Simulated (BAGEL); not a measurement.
# PBE0/def2-SVPD (density fitting with qzvpp-jkfit) run of CH2ClNSi (SMILES N#C[SiH2]Cl)

Aim: the energy change on altering one bond length of CH2ClNSi at PBE0/def2-SVPD (density fitting with qzvpp-jkfit), from 2 runs. 

Program for the calculation: BAGEL 1.2.2.

4 further runs of the same task are left out: 2 that didn't finish, 2 set aside as unsound or not needed.

## (1) The system as given

CH2ClNSi has 6 atoms, charge 0, and is taken as a singlet. SMILES: `N#C[SiH2]Cl`. Geometry: relaxed at PBE0-D4/def2-TZVP.

Bond lengths: N1–C2 1.152 Å, C2–Si3 1.845 Å, Si3–Cl4 2.034 Å, Si3–H5 1.475 Å, Si3–H6 1.475 Å. Angles: N1–C2–Si3 179.0°, C2–Si3–Cl4 108.3°, C2–Si3–H5 107.7°, C2–Si3–H6 107.7°, Cl4–Si3–H5 110.1°, Cl4–Si3–H6 110.1°, H5–Si3–H6 112.8°.

## (2) The energy at PBE0/def2-SVPD (density fitting with qzvpp-jkfit)

input.json

```json
{ "bagel": [

{
  "title": "molecule",
  "basis": "def2-svpd.json",
  "df_basis": "qzvpp-jkfit",
  "angstrom": true,
  "geometry": [
    { "atom": "N", "xyz": [       0.718400,      -2.181700,       0.871400 ] },
    { "atom": "C", "xyz": [       0.411500,      -1.147500,       0.468400 ] },
    { "atom": "Si", "xyz": [      -0.052400,       0.521300,      -0.167200 ] },
    { "atom": "Cl", "xyz": [      -1.890800,       0.388400,      -1.028300 ] },
    { "atom": "H", "xyz": [       0.951900,       0.912500,      -1.173900 ] },
    { "atom": "H", "xyz": [      -0.096700,       1.443000,       0.983200 ] }
  ]
},

{
  "title": "ks",
  "xc_func": "pbe0"
},

{
  "title": "print",
  "file": "orbitals.molden",
  "orbitals": true
}

]}
```

The basis set def2-SVPD is read from a file made from the Basis Set Exchange's data (not shown).

Launch:

```sh
BAGEL_NUM_THREADS=1 BAGEL input.json > input.out
```

The log of the run:

```text
* using 1 threads per process

  ===============================================================
  ===============================================================

  *** Geometry ***

  { "atom" : "N", "xyz" : [      1.357579,     -4.122815,      1.646707 ] },
  { "atom" : "C", "xyz" : [      0.777622,     -2.168461,      0.885148 ] },
  { "atom" : "Si", "xyz" : [     -0.099022,      0.985114,     -0.315962 ] },
  { "atom" : "Cl", "xyz" : [     -3.573094,      0.733970,     -1.943205 ] },
  { "atom" : "H", "xyz" : [      1.798830,      1.724375,     -2.218349 ] },
  { "atom" : "H", "xyz" : [     -0.182737,      2.726875,      1.857979 ] },

  Number of auxiliary basis functions:      444

  Since a DF basis is specified, we compute 2- and 3-index integrals:
    o Being stored without compression. Storage requirement is 0.041 GB

  Number of basis functions:      107
  Number of electrons      :       46

    * METHOD: MOLECULE                             0.17

  *** Kohn-Sham DFT ***

    * Removing 9919 points whose weight is below 1.00e-10
    * Grid points: 79517

  === Nuclear Repulsion ===
   175.8564385032

       - DIIS with orbital gradients will be used.

  === KS iteration (pbe0 / def2-svpd.json) ===
      0       -790.84520489          0.08391559           0.33
      1       -570.24977276          0.25536059           0.32
      2       -677.62771485          0.09048939           0.32
      3       -630.12834142          0.20476066           0.32
      4       -777.47487826          0.14914436           0.32
      5       -791.25222863          0.14479362           0.32
      6       -796.91112472          0.14069909           0.32
      7       -796.95920545          0.13693365           0.33
      8       -773.97998814          0.11795658           0.33
      9       -816.45936160          0.13730058           0.33
     10       -829.36239419          0.09405609           0.32
     11       -842.61577146          0.02693849           0.31
     12       -842.85036249          0.02074863           0.31
     13       -842.96857992          0.01516312           0.30
     14       -843.09685167          0.00279984           0.30
     15       -843.10097386          0.00071538           0.31
     16       -843.10132177          0.00018346           0.30
     17       -843.10134066          0.00005050           0.31
     18       -843.10134219          0.00000624           0.30
     19       -843.10134221          0.00000342           0.30
     20       -843.10134222          0.00000076           0.30
     21       -843.10134222          0.00000013           0.30
     22       -843.10134222          0.00000005           0.30
     23       -843.10134222          0.00000002           0.30
     24       -843.10134222          0.00000000           0.31
    * SCF iteration converged.

    * Permanent dipole moment:
           (   -0.027988,    -1.180620,     0.276193) a.u.

    * METHOD: KS                                   8.17

    * METHOD: PRINT                                0.02

  ===============================================================
```

It took 8.7 s on 1 thread of Arm Neoverse V2, shared host; peak memory 0.41 GiB.

## (3) The distorted shape at the same level

calc.json

```json
{ "bagel": [

{
  "title": "molecule",
  "basis": "def2-svpd.json",
  "df_basis": "qzvpp-jkfit",
  "angstrom": true,
  "geometry": [
    { "atom": "N", "xyz": [       0.725046,      -2.319972,       0.698819 ] },
    { "atom": "C", "xyz": [       0.418146,      -1.285772,       0.295819 ] },
    { "atom": "Si", "xyz": [      -0.045754,       0.383028,      -0.339781 ] },
    { "atom": "Cl", "xyz": [      -1.884154,       0.250128,      -1.200881 ] },
    { "atom": "H", "xyz": [       0.958546,       0.774228,      -1.346481 ] },
    { "atom": "H", "xyz": [      -0.096700,       1.443000,       0.983200 ] }
  ]
},

{
  "title": "ks",
  "xc_func": "pbe0"
},

{
  "title": "print",
  "file": "orbitals.molden",
  "orbitals": true
}

]}
```

The basis set def2-SVPD is read from a file made from the Basis Set Exchange's data (not shown).

Launch:

```sh
BAGEL_NUM_THREADS=1 BAGEL calc.json > calc.out
```

The log of the run:

```text
* using 1 threads per process

  ===============================================================
  ===============================================================

  *** Geometry ***

  { "atom" : "N", "xyz" : [      1.370138,     -4.384112,      1.320577 ] },
  { "atom" : "C", "xyz" : [      0.790181,     -2.429757,      0.559017 ] },
  { "atom" : "Si", "xyz" : [     -0.086463,      0.723818,     -0.642093 ] },
  { "atom" : "Cl", "xyz" : [     -3.560535,      0.472673,     -2.269336 ] },
  { "atom" : "H", "xyz" : [      1.811389,      1.463079,     -2.544480 ] },
  { "atom" : "H", "xyz" : [     -0.182737,      2.726875,      1.857979 ] },

  Number of auxiliary basis functions:      444

  Since a DF basis is specified, we compute 2- and 3-index integrals:
    o Being stored without compression. Storage requirement is 0.041 GB

  Number of basis functions:      107
  Number of electrons      :       46

    * METHOD: MOLECULE                             0.17

  *** Kohn-Sham DFT ***

    * Removing 9747 points whose weight is below 1.00e-10
    * Grid points: 79689

  === Nuclear Repulsion ===
   174.9056599392

       - DIIS with orbital gradients will be used.

  === KS iteration (pbe0 / def2-svpd.json) ===
      0       -802.47092781          0.11992014           0.32
      1       -783.94491475          0.15544473           0.30
      2       -780.41227989          0.12344993           0.30
      3       -822.70366912          0.09918105           0.30
      4       -841.00493024          0.05825202           0.30
      5       -842.17157728          0.03693521           0.30
      6       -842.75915230          0.02052665           0.30
      7       -842.99270137          0.01146984           0.30
      8       -843.07980603          0.00396823           0.30
      9       -843.08822717          0.00148531           0.30
     10       -843.08942494          0.00048268           0.30
     11       -843.08954737          0.00016408           0.30
     12       -843.08956338          0.00002602           0.30
     13       -843.08956397          0.00000543           0.30
     14       -843.08956399          0.00000132           0.30
     15       -843.08956399          0.00000056           0.30
     16       -843.08956399          0.00000030           0.30
     17       -843.08956399          0.00000009           0.31
     18       -843.08956399          0.00000004           0.33
     19       -843.08956399          0.00000001           0.33
     20       -843.08956399          0.00000000           0.34
    * SCF iteration converged.

    * Permanent dipole moment:
           (   -0.016443,    -1.121583,     0.338570) a.u.

    * METHOD: KS                                   6.81

    * METHOD: PRINT                                0.02

  ===============================================================
```

Wall time 7.2 s (1 thread of Arm Neoverse V2, shared host); peak memory 0.41 GiB.

## (4) Summary of results

At PBE0/def2-SVPD (density fitting with qzvpp-jkfit):

```
                                                          quantity          value
                                         first shape: total energy  -843.10134 Eh
                                        first shape: dipole moment         3.08 D
                                          first shape: HOMO energy       -9.71 eV
                                          first shape: LUMO energy       -1.46 eV
                                        first shape: HOMO–LUMO gap        8.25 eV
                                     distorted shape: total energy  -843.08956 Eh
                                    distorted shape: dipole moment         2.98 D
                                      distorted shape: HOMO energy       -9.55 eV
                                      distorted shape: LUMO energy       -1.49 eV
                                    distorted shape: HOMO–LUMO gap        8.06 eV
energy change with the Si3–H6 bond stretched from 1.475 to 1.696 Å       0.321 eV
```

What this shows: With the Si3–H6 bond stretched from 1.475 to 1.696 Å the energy rises by 0.32 eV (7.4 kcal/mol). The first shape isn't relaxed at this level, so the change isn't measured from a minimum.
